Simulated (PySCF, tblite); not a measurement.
# C2H11Hf2NO6Si, a small molecule taken as a stand-in for a surface group (hafnia 2-ring): infrared bands, NMR shifts and electronic excitations, part 2 of 2

tblite 0.8.0 and PySCF 2.14.0. Atoms count from 0, parts from 1. Earlier steps stand in the parts before.

### 6 NMR shieldings: OPBE/def2-SVP+pcSseg-0

What the job is given:

```
{"job": {"kind": "nmr", "xc": "OPBE", "basis": {"default": "pcSseg-0", "Hf": "def2-SVP"}, "pop": false, "grid": 4, "scf": {"aux": "def2-universal-jkfit"}}, "charge": 0, "multiplicity": 1}
O      1.551278     0.012081     2.246043
Hf     2.886833    -0.560509     1.037551
O      3.816474    -2.189421     1.243726
O      4.221217     0.742309     0.738809
O      1.495784    -0.401487    -0.265420
Hf     0.063740     0.143176     0.932894
O     -0.164705     2.012554     1.070825
O     -1.656765    -0.568979     1.773026
Si    -2.676332    -0.176200     0.632651
N     -1.433394    -0.026315    -0.691962
C     -1.171002    -1.265079    -1.421349
C     -1.427333     1.129363    -1.580475
H      4.770818    -2.067440     1.176863
H      3.808362     1.592145     0.534166
H      0.401486     2.210929     1.833105
H     -3.331799     1.130030     0.717956
H     -3.597530    -1.244509     0.240406
H     -1.173406    -2.104568    -0.715609
H     -0.188885    -1.216397    -1.907998
H     -1.938228    -1.444554    -2.187413
H     -0.458779     1.202678    -2.090768
H     -1.577926     2.029599    -0.979989
H     -2.219907     1.060595    -2.337038
```

Level: GIAO OPBE/pcSseg-0 Hf:def2-SVP NMR shielding, scalar relativity only through core potentials, gas phase.

Output:

```text
final grid: 525272 points
cycle   1  E = -969.0657032994  dE = -2.058e+01  |g| = 3.215e+00  |ddm| = 1.172e+01
cycle   2  E = -873.1153765715  dE =  9.595e+01  |g| = 1.221e+01  |ddm| = 9.453e+01
cycle   3  E = -967.4314804945  dE = -9.432e+01  |g| = 4.117e+00  |ddm| = 8.524e+01
cycle   4  E = -964.3300233441  dE =  3.101e+00  |g| = 3.971e+00  |ddm| = 2.141e+01
cycle   5  E = -972.5107549159  dE = -8.181e+00  |g| = 1.807e+00  |ddm| = 1.094e+01
cycle   6  E = -973.0906927258  dE = -5.799e-01  |g| = 6.537e-01  |ddm| = 1.872e+00
cycle   7  E = -973.0717422906  dE =  1.895e-02  |g| = 7.038e-01  |ddm| = 1.018e+00
cycle   8  E = -973.1656226300  dE = -9.388e-02  |g| = 2.701e-01  |ddm| = 6.674e-01
cycle   9  E = -973.1774704144  dE = -1.185e-02  |g| = 1.431e-01  |ddm| = 2.728e-01
cycle  10  E = -973.1808503279  dE = -3.380e-03  |g| = 8.164e-02  |ddm| = 1.900e-01
cycle  11  E = -973.1818677058  dE = -1.017e-03  |g| = 4.299e-02  |ddm| = 9.911e-02
cycle  12  E = -973.1821750997  dE = -3.074e-04  |g| = 1.803e-02  |ddm| = 4.358e-02
cycle  13  E = -973.1822431994  dE = -6.810e-05  |g| = 3.149e-03  |ddm| = 1.885e-02
cycle  14  E = -973.1822451413  dE = -1.942e-06  |g| = 1.160e-03  |ddm| = 4.063e-03
cycle  15  E = -973.1822454744  dE = -3.332e-07  |g| = 2.713e-04  |ddm| = 1.637e-03
cycle  16  E = -973.1822454791  dE = -4.627e-09  |g| = 2.448e-04  |ddm| = 4.999e-04
cycle  17  E = -973.1822454874  dE = -8.329e-09  |g| = 1.480e-04  |ddm| = 3.099e-04
cycle  18  E = -973.1822454916  dE = -4.224e-09  |g| = 3.285e-05  |ddm| = 1.410e-04
cycle  19  E = -973.1822454918  dE = -2.078e-10  |g| = 1.169e-05  |ddm| = 3.888e-05
converged SCF energy = -973.1822454918

GIAO shielding tensors (ppm)
atom      isotropic    diamagn.    paramagn.     s11        s22        s33       span
  0 O     -161.398     404.703    -566.101   -377.532    -80.870    -25.792    351.740
  1 Hf         nan         nan         nan        nan        nan        nan        nan
  2 O      122.102     390.205    -268.102    -84.718    144.974    306.052    390.771
  3 O      125.838     410.268    -284.430   -115.281    187.476    305.320    420.601
  4 O     -155.492     399.830    -555.321   -385.497    -65.377    -15.601    369.896
  5 Hf         nan         nan         nan        nan        nan        nan        nan
  6 O       92.042     395.656    -303.613    -80.433     81.915    274.645    355.078
  7 O      169.193     408.142    -238.949    -15.127    171.095    351.612    366.740
  8 Si     385.253     879.726    -494.473    337.431    393.453    424.874     87.443
  9 N      240.285     324.935     -84.650    223.590    244.778    252.487     28.896
 10 C      150.062     251.673    -101.611    124.484    138.246    187.455     62.971
 11 C      151.758     250.132     -98.374    130.418    135.225    189.630     59.212
 12 H       27.506      27.727      -0.221     23.667     25.596     33.254      9.587
 13 H       27.615      34.738      -7.122     24.154     25.600     33.092      8.938
 14 H       27.678      30.747      -3.068     24.346     25.426     33.263      8.918
 15 H       27.120      31.520      -4.400     23.399     25.105     32.855      9.456
 16 H       27.417      31.492      -4.075     23.469     25.163     33.619     10.151
 17 H       30.199      31.295      -1.095     25.778     27.984     36.836     11.058
 18 H       29.825      29.640       0.185     25.024     28.675     35.776     10.752
 19 H       30.561      32.283      -1.722     26.021     28.313     37.348     11.327
 20 H       30.258      30.411      -0.153     25.916     28.451     36.408     10.492
 21 H       29.506      30.924      -1.419     24.557     28.400     35.560     11.003
 22 H       30.800      31.825      -1.025     26.352     28.274     37.775     11.424
```

It took 4.1 min on 1 thread of Intel Xeon at 2.70GHz, shared host; peak memory 1.1 GiB.

In short: δ C10 45.3, C11 43.6, O0 495.2, O4 489.3, H15 6.15, H16 5.85 ppm.

### 7 Nuclear shieldings: TPSS/def2-SVP+pcSseg-0

Settings changed since step 6:

```diff
@@ -1,2 +1,2 @@
-{"job": {"kind": "nmr", "xc": "OPBE", "basis": {"default": "pcSseg-0", "Hf": "def2-SVP"}, "pop": false, "grid": 4, "scf": {"aux": "def2-universal-jkfit"}}, "charge": 0, "multiplicity": 1}
+{"job": {"kind": "nmr", "xc": "TPSS", "basis": {"default": "pcSseg-0", "Hf": "def2-SVP"}, "pop": false, "scf": {"max_cycle": 2}}, "charge": 0, "multiplicity": 1}
 O      1.551278     0.012081     2.246043
```

Method: GIAO TPSS/pcSseg-0 Hf:def2-SVP NMR shielding, scalar relativity only through core potentials, gas phase.

Output:

```text
final grid: 202424 points
cycle   1  E = -971.5497036705  dE = -2.279e+01  |g| = 2.485e+00  |ddm| = 1.156e+01
cycle   2  E = -935.2632692567  dE =  3.629e+01  |g| = 7.169e+00  |ddm| = 5.011e+01
SCF not converged, last energy = -935.2632692567
```

Wall time 26 s (1 thread of Intel Xeon at 2.70GHz, shared host); peak memory 0.83 GiB.

Why it failed: The cap of 2 cycles ended the SCF at a gradient of 7.2e+00. Cure: raise the cap. Numbers printed on the way are no properties of the molecule.

### 8 Comparing the runs: NMR shifts

Shifts (ppm) of some atoms, chosen among heavy atoms and hydrogens apart, with basis size and wall time:

| run | H15 | H12 | O0 | O4 | O7 | Si8 | N9 | functions | time |
| --- | --- | --- | --- | --- | --- | --- | --- | --- | --- |
| PBE0/def2-SVP+pcSseg-1 | 5.23 | 4.93 | 517.1 | 503.0 | 178.1 | -24.7 | 43.7 | 296 | 4.6 min |
| OPBE/def2-SVP+pcSseg-0 | 6.15 | 5.76 | 495.2 | 489.3 | 164.6 | -37.0 | 25.3 | 180 | 4.1 min |

### 9 Summary of results

The summary covers parts 1 to 2.

| quantity | value |
| --- | --- |
| strongest single infrared mode (GFN2-xTB) | 2240 cm⁻¹ |
| 13C shifts against TMS (PBE0/def2-SVP+pcSseg-1) | 42.3, 40.6 ppm |
| 1H shifts against TMS (PBE0/def2-SVP+pcSseg-1) | 5.50, 5.27, 5.23, 5.04, 4.93, 3.54, 3.30, 2.88, 2.77, 2.65, 2.50 ppm |
| 17O shifts against H2O (PBE0/def2-SVP+pcSseg-1) | 517.1, 503.0, 237.2, 205.3, 201.5, 178.1 ppm |
| 29Si shifts against TMS (PBE0/def2-SVP+pcSseg-1) | -24.7 ppm |
| 15N shifts against NH3 (PBE0/def2-SVP+pcSseg-1) | 43.7 ppm |
| lowest singlet (wB97X-D/def2-SVP) | 6.79 eV (183 nm), f = 0.001 |
| brightest single state of those computed | state 4, 7.18 eV, f = 0.030 |
| lowest triplet | 6.63 eV |
| range of the shift of O0 | 495.2 to 517.1 ppm |
| runs | 6, of which 1 failed and 0 ended on unsound input |

On relaxing, metal atoms bound new neighbours (Hf5–N9). No mode is imaginary at GFN2-xTB; the softest lies at 32 cm⁻¹. The lowest singlet, at 6.79 eV, is HOMO→LUMO 0.36, HOMO−1→LUMO 0.30 and is weak; of the 6 states computed, the strongest absorption comes from states 4 to 5 together at 7.18 eV. The lowest triplet lies 0.17 eV below the lowest singlet (triplets in Tamm-Dancoff, singlets in full TDDFT). Spin-orbit coupling, left out, mixes singlets and triplets in elements this heavy. The basis of wB97X-D/def2-SVP has no diffuse functions, so Rydberg states are missing and the high states are unreliable. In ppm, O0 moves most: its shift spreads over 21.9 ppm, from 495.2 (OPBE/def2-SVP+pcSseg-0) to 517.1 (PBE0/def2-SVP+pcSseg-1). Tight-binding geometries are rough for metal atoms; that holds for every run here that uses one unrelaxed. Spin-orbit coupling is left out, which matters for shieldings and couplings at and beside the heavy atoms. A capped cluster stands for the solid here, so long-range fields and strain are missing, and bands or shifts of the capping hydrogens have no counterpart in it.
